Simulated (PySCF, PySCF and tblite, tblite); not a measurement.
# mu-NMe2-B2H5 (C₂H₁₁B₂N): a path driven as a shift of bonds, and NMR exchange, part 2 of 2

PySCF and tblite. Atoms count from 0. Earlier steps stand in the parts before.

## (10) Shieldings, start: PBE0/pcSseg-1 in dimethylsulfoxide

The job: settings as JSON, then the geometry in Å.

```
{"job": {"kind": "nmr", "xc": "PBE0", "basis": "pcSseg-1", "solvent": "dimethylsulfoxide", "pop": false}, "charge": 0, "multiplicity": 1}
B     -0.041655     0.535118    -1.332596
N     -0.098130    -0.037401     0.111361
C     -0.544593     0.881045     1.159592
C     -0.700217    -1.362488     0.263865
B      1.414878    -0.000885    -0.242860
H      1.298149     0.504174    -1.488489
H     -0.308424     1.710982    -1.411774
H     -0.442721    -0.222910    -2.183869
H     -0.076213     1.860283     1.015040
H     -1.638472     0.998206     1.118481
H     -0.260777     0.491435     2.149357
H     -0.420060    -1.795184     1.236632
H     -1.797032    -1.288158     0.204976
H     -0.344984    -2.022380    -0.534579
H      2.043312     0.845551     0.347651
H      1.909329    -1.088434    -0.424199
```

Standard output:

```text
coarse grid: 12232 points
cycle   1  E = -186.9968937568  dE =  3.092e-01  |g| = 2.647e-01  |ddm| = 3.149e+00
cycle   2  E = -187.0071926364  dE = -1.030e-02  |g| = 2.207e-01  |ddm| = 4.842e-01
cycle   3  E = -187.0198398291  dE = -1.265e-02  |g| = 3.228e-02  |ddm| = 1.824e-01
cycle   4  E = -187.0199660002  dE = -1.262e-04  |g| = 1.907e-02  |ddm| = 2.828e-02
cycle   5  E = -187.0200434086  dE = -7.741e-05  |g| = 3.149e-03  |ddm| = 1.692e-02
cycle   6  E = -187.0200457293  dE = -2.321e-06  |g| = 8.595e-04  |ddm| = 3.347e-03
final grid: 114920 points
cycle   7  E = -187.0450842362  dE = -4.978e-05  |g| = 8.540e-03  |ddm| = 3.313e-02
cycle   8  E = -187.0450776398  dE =  6.596e-06  |g| = 1.015e-02  |ddm| = 1.705e-02
cycle   9  E = -187.0451033909  dE = -2.575e-05  |g| = 1.347e-03  |ddm| = 8.725e-03
cycle  10  E = -187.0451037516  dE = -3.607e-07  |g| = 1.971e-04  |ddm| = 8.229e-04
cycle  11  E = -187.0451037585  dE = -6.922e-09  |g| = 5.767e-05  |ddm| = 1.913e-04
cycle  12  E = -187.0451037594  dE = -8.208e-10  |g| = 1.348e-05  |ddm| = 7.122e-05
converged SCF energy = -187.0451037594

GIAO shielding tensors (ppm)
atom      isotropic    diamagn.    paramagn.     s11        s22        s33       span
  0 B      124.041     197.864     -73.824    101.359    127.617    143.146     41.787
  1 N      244.852     323.504     -78.652    223.325    234.284    276.947     53.622
  2 C      132.262     246.511    -114.248    100.400    116.261    180.125     79.725
  3 C      132.269     246.512    -114.242    100.417    116.263    180.128     79.711
  4 B      124.037     197.864     -73.827    101.361    127.618    143.133     41.772
  5 H       31.089      29.335       1.754     26.893     28.853     37.521     10.627
  6 H       29.752      31.661      -1.909     26.477     28.405     34.373      7.896
  7 H       29.753      31.663      -1.910     26.479     28.407     34.374      7.894
  8 H       28.976      30.250      -1.275     24.524     26.489     35.915     11.391
  9 H       28.437      29.678      -1.241     24.560     25.727     35.024     10.464
 10 H       28.436      29.678      -1.242     24.558     25.726     35.022     10.464
 11 H       28.437      29.679      -1.242     24.560     25.727     35.024     10.464
 12 H       28.436      29.678      -1.242     24.558     25.727     35.023     10.465
 13 H       28.977      30.252      -1.275     24.524     26.489     35.917     11.393
 14 H       29.753      31.663      -1.910     26.478     28.405     34.375      7.896
 15 H       29.752      31.663      -1.911     26.478     28.405     34.373      7.895
```

It took 12 s on 1 thread of Arm Neoverse V1, shared host; peak memory 0.82 GiB.

In short: HOMO -8.65 eV, LUMO 1.34 eV; dipole 3.62 D.

## (11) Shieldings, saddle of leg 1: PBE0/pcSseg-1 in dimethylsulfoxide

The job: settings as JSON, then the geometry in Å.

```
{"job": {"kind": "nmr", "xc": "PBE0", "basis": "pcSseg-1", "solvent": "dimethylsulfoxide", "pop": false}, "charge": 0, "multiplicity": 1}
B      0.028976     0.522254    -1.354830
N      0.023976    -0.068807     0.181611
C     -0.641150     0.855295     1.101545
C     -0.550448    -1.414302     0.229386
B      1.487867     0.051210     0.020064
H      0.634168    -0.291641    -2.037980
H      0.552514     1.625786    -1.300594
H     -1.138905     0.601926    -1.691459
H     -0.202639     1.853679     0.990576
H     -1.712388     0.910031     0.858453
H     -0.519303     0.515454     2.141905
H     -0.422113    -1.850885     1.231930
H     -1.621870    -1.366561    -0.013547
H     -0.048930    -2.047962    -0.510975
H      2.026161     1.035139     0.453971
H      2.104082    -0.930614    -0.300057
```

Standard output:

```text
coarse grid: 12232 points
cycle   1  E = -186.9588827877  dE =  2.282e-01  |g| = 2.926e-01  |ddm| = 3.138e+00
cycle   2  E = -186.9672913665  dE = -8.409e-03  |g| = 2.692e-01  |ddm| = 5.401e-01
cycle   3  E = -186.9863818893  dE = -1.909e-02  |g| = 4.290e-02  |ddm| = 2.190e-01
cycle   4  E = -186.9866071371  dE = -2.252e-04  |g| = 2.400e-02  |ddm| = 3.935e-02
cycle   5  E = -186.9867381311  dE = -1.310e-04  |g| = 2.830e-03  |ddm| = 2.058e-02
cycle   6  E = -186.9867399968  dE = -1.866e-06  |g| = 6.958e-04  |ddm| = 2.982e-03
final grid: 114920 points
cycle   7  E = -187.0127362430  dE = -5.187e-05  |g| = 8.179e-03  |ddm| = 3.429e-02
cycle   8  E = -187.0127304198  dE =  5.823e-06  |g| = 9.655e-03  |ddm| = 1.561e-02
cycle   9  E = -187.0127539624  dE = -2.354e-05  |g| = 1.328e-03  |ddm| = 8.112e-03
cycle  10  E = -187.0127543139  dE = -3.515e-07  |g| = 2.023e-04  |ddm| = 8.139e-04
cycle  11  E = -187.0127543214  dE = -7.488e-09  |g| = 5.365e-05  |ddm| = 1.879e-04
cycle  12  E = -187.0127543221  dE = -7.297e-10  |g| = 1.485e-05  |ddm| = 6.900e-05
converged SCF energy = -187.0127543221

GIAO shielding tensors (ppm)
atom      isotropic    diamagn.    paramagn.     s11        s22        s33       span
  0 B      139.069     194.962     -55.893    102.290    142.479    172.438     70.148
  1 N      198.374     322.462    -124.088    168.207    193.863    233.053     64.846
  2 C      135.764     247.695    -111.931    106.917    118.099    182.275     75.357
  3 C      135.820     247.694    -111.874    107.002    118.144    182.313     75.312
  4 B       63.772     197.853    -134.081     30.620     58.875    101.822     71.202
  5 H       30.218      31.669      -1.451     26.665     28.523     35.466      8.802
  6 H       30.231      31.688      -1.457     26.671     28.539     35.483      8.812
  7 H       29.142      31.052      -1.910     26.935     27.477     33.015      6.080
  8 H       28.613      30.315      -1.702     24.426     26.407     35.007     10.582
  9 H       28.693      30.062      -1.369     24.987     26.484     34.608      9.621
 10 H       28.296      29.407      -1.111     24.302     25.453     35.133     10.831
 11 H       28.302      29.414      -1.112     24.307     25.458     35.142     10.835
 12 H       28.703      30.067      -1.364     24.997     26.491     34.621      9.624
 13 H       28.620      30.317      -1.697     24.431     26.414     35.016     10.585
 14 H       26.789      31.181      -4.392     24.944     26.377     29.046      4.102
 15 H       26.788      31.183      -4.395     24.944     26.381     29.040      4.096
```

It took 12 s on 1 thread of Arm Neoverse V1, shared host; peak memory 0.74 GiB.

In short: HOMO -8.43 eV, LUMO -0.65 eV; dipole 4.93 D.

## (12) Kinetics and line shapes

The job: settings as JSON, then the geometry in Å.

```
{"job": {"charge": 0, "mult": 1, "kind": "path", "motion": "shift", "what": "exchange of bridging and terminal hydrogen", "atoms": [5, 6, 0, 4], "drives": [{"terms": [["d", [5, 4], 1], ["d", [6, 4], -1]], "neg": true, "n": 14}], "study": "path", "level": {"kind": "nmr", "xc": "PBE0", "basis": "pcSseg-1", "solvent": "dimethylsulfoxide"}, "fields": [80, 90, 100], "first": 2, "seed": 763, "refine": {"xc": "PBE0", "basis": "def2-SVP"}}, "charge": 0, "multiplicity": 1}
B     -0.040495     0.544539    -1.357530
N     -0.076107    -0.028811     0.086166
C     -0.536613     0.862474     1.140978
C     -0.690125    -1.336919     0.261930
B      1.440737     0.000169    -0.249009
H      1.288620     0.500148    -1.478283
H     -0.356945     1.677977    -1.422349
H     -0.486677    -0.188146    -2.165729
H     -0.085016     1.842762     1.018786
H     -1.623852     0.971558     1.102232
H     -0.257758     0.469276     2.122364
H     -0.416273    -1.760918     1.231829
H     -1.779325    -1.258360     0.207615
H     -0.351589    -2.010850    -0.519713
H      2.045720     0.795052     0.376671
H      1.918088    -1.070997    -0.367369
```

Standard output:

```text
stationary points (kcal/mol above the start)
  n  kind          group   xTB      DFT    lowest mode
  0  minimum      C2v      0.00     0.00     216.9
  1  saddle       Cs      10.32    20.18    -176.3
  2  minimum      C2v      0.00     0.00     218.0

GFN2-xTB energies: T/K, barrier G, reaction G (kcal/mol), k forward, k back (1/s)
 150.00     9.55    -0.00      0.151      0.148
 200.00     9.54    -0.00        634        629
 250.00     9.51    -0.00   1.01e+05      1e+05
 298.15     9.49    -0.00   2.77e+06   2.77e+06
 350.00     9.46     0.00   3.64e+07   3.64e+07
 400.00     9.43     0.00   2.35e+08   2.36e+08
 500.00     9.38     0.00    3.3e+09   3.31e+09

PBE0-D3(BJ)/def2-SVP energies: T/K, barrier G, reaction G (kcal/mol), k forward, k back (1/s)
 150.00    21.06    -0.00   2.62e-18   2.58e-18
 200.00    21.04    -0.00   1.71e-10   1.69e-10
 250.00    21.01    -0.00   8.88e-06   8.84e-06
 298.15    20.99    -0.00     0.0103     0.0102
 350.00    20.96     0.00       2.39       2.39
 400.00    20.93     0.00        122        122
 500.00    20.89     0.00   3.09e+04   3.11e+04

PBE0/pcSseg-1 + D3(BJ), IEF-PCM dimethylsulfoxide energies: T/K, barrier G, reaction G (kcal/mol), k forward, k back (1/s)
 150.00    19.42    -0.00   6.39e-16   6.29e-16
 200.00    19.40    -0.00   1.05e-08   1.04e-08
 250.00    19.38    -0.00    0.00024   0.000239
 298.15    19.35    -0.00      0.163      0.163
 350.00    19.32     0.00       25.2       25.2
 400.00    19.29     0.00        959        960
 500.00    19.25     0.00   1.61e+05   1.62e+05
```

Barriers by level (kcal/mol; entropies in cal/(mol K)). Zero-point and thermal terms come from xTB in every row. ΔG‡ leaves symmetry out; the rate counts equivalent paths (a factor of 4); effective ΔG‡, where given, is the barrier that would give that rate by Eyring's equation alone:

```tsv
level	ΔE‡	with zero-point	ΔH‡	ΔS‡	ΔG‡ (298 K)	ΔE of reaction	k at 298 K (1/s)	effective ΔG‡
GFN2-xTB	10.32	9.57	9.65	0.6	9.49	0.00	2.8e+06	8.66
PBE0-D3(BJ)/def2-SVP	21.82	21.07	21.16	0.6	20.99	0.00	0.01	20.17
PBE0/pcSseg-1 + D3(BJ), IEF-PCM dimethylsulfoxide	20.19	19.44	19.52	0.6	19.35	0.00	0.16	18.53
```

Sites that the driver pairs across this motion, and where their lines would merge (no couplings; faster rotations or exchange between molecules can average them sooner):

```tsv
nucleus	sites: shielding (ppm)	proton frequency (MHz)	spread (Hz)	coalescence (K)	lines at 298 K
1H	H5: 31.09; H6, H7, H14, H15: 29.75	80	107	378	2
1H	H5: 31.09; H6, H7, H14, H15: 29.75	90	120	380	2
1H	H5: 31.09; H6, H7, H14, H15: 29.75	100	134	381	2
```

## (13) Results

This closing draws on all 2 parts.

| quantity | value |
| --- | --- |
| barrier (PBE0/pcSseg-1 + D3(BJ), IEF-PCM dimethylsulfoxide) | ΔE‡ 20.2, ΔG‡(298 K) 19.4 kcal/mol |
| barrier (GFN2-xTB) | ΔE‡ 10.3 kcal/mol |
| rate at 298 K | 0.16 s⁻¹ |
| end of the path | the start, renumbered or mirrored |
| coalescence of 1H H5 | 381 K at 100 MHz |

The barrier is 20.2 kcal/mol at the DFT level (xTB: 10.3); with thermal terms and the count of paths the DFT value gives a rate of 0.16 s⁻¹ at 298 K. An error of 1.4 kcal/mol changes that rate tenfold. The 1H lines of H5 and its partners, 134 Hz apart at 100 MHz, merge at 381 K, so by this path alone the exchange at 298 K is slow for them; other paths were not followed. It was not proven that each saddle links the two ends.
